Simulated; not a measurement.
# ScBe5Mo: the cost of one run

Method: DFT PBE, scalar-relativistic, plane waves, PAW.

**1. The system as given**

The structure is tetragonal, space group P4/mmm (No. 123). The conventional cell has a = 3.531 Å, b = 3.531 Å, c = 5.669 Å, α = 90.00°, β = 90.00°, γ = 90.00°. Sc (site symmetry 4/mmm) is surrounded by 12 Be at 2.48 to 2.50 Å and 2 Mo at 2.83 Å. Be (site symmetry 4/mmm) has 8 Be at 2.48 Å and 4 Sc at 2.50 Å in its first shell of neighbours. Be (site symmetry 2mm) is surrounded by 2 Mo at 2.08 Å and 7 Be at 2.18 to 2.50 Å and 2 Sc at 2.48 Å. Around Mo (site symmetry 4/mmm) lie 8 Be at 2.08 Å.

Coordinates:

```cif
data_structure
_symmetry_space_group_name_H-M 'P 1'
_symmetry_Int_Tables_number 1
_cell_length_a 3.5307
_cell_length_b 3.5307
_cell_length_c 5.6686
_cell_angle_alpha 90.000
_cell_angle_beta 90.000
_cell_angle_gamma 90.000
_cell_volume 70.66
loop_
_atom_site_label
_atom_site_type_symbol
_atom_site_fract_x
_atom_site_fract_y
_atom_site_fract_z
_atom_site_occupancy
Sc1 Sc 0.00000 0.00000 0.00000 1
Be1 Be 0.50000 0.50000 0.00000 1
Be2 Be 0.50000 0.00000 0.30735 1
Be3 Be 0.00000 0.50000 0.30735 1
Be4 Be 0.50000 0.00000 0.69265 1
Be5 Be 0.00000 0.50000 0.69265 1
Mo1 Mo 0.00000 0.00000 0.50000 1
```

This is candidate A: YbGa5Co type (P4/mmm, No. 123).

(A quick probe on a coarse mesh, which set the mesh and smearing, is not shown.)

**3. Rough relaxation on the coarse mesh (candidate A)**

The input, input.yaml:

```yaml
crystal:
  lattice:
    - [3.5307350964, 0.0, 0.0]
    - [0.0, 3.5307350964, 0.0]
    - [0.0, 0.0, 5.6685572777]
  atoms:
    - { symbol: Sc, position: [0.0, 0.0, 0.0] }
    - { symbol: Be, position: [0.5, 0.5, 0.0] }
    - { symbol: Be, position: [0.5, 0.0, 0.30735] }
    - { symbol: Be, position: [0.0, 0.5, 0.30735] }
    - { symbol: Be, position: [0.5, 0.0, 0.69265] }
    - { symbol: Be, position: [0.0, 0.5, 0.69265] }
    - { symbol: Mo, position: [0.0, 0.0, 0.5] }
basis:
  ecutwfc: 420
kpoints:
  mp_grid: { grid: [6, 6, 4] }
hamiltonian:
  xc: pbe
scf:
  occupations: { method: gaussian, width: 0.1 }
  lower_state_search: "off"
output:
  forces: true
  stress: true
  eigenvalues: true
relax:
  adjacent_minimum: "off"
  f_tol: 0.04
  max_steps: 70
  cell: { stress_tol: 0.4 }
```

Started as:

```sh
$ dft run input.yaml --threads 1 --pin off --max-ram 2560MiB --backend cpu --events-out ev --progress --plain --runs-dir out
```

What time and memory should one allow on 1 thread of Arm Neoverse V2, shared host?

About 45 s, with a peak of 0.39 GiB.
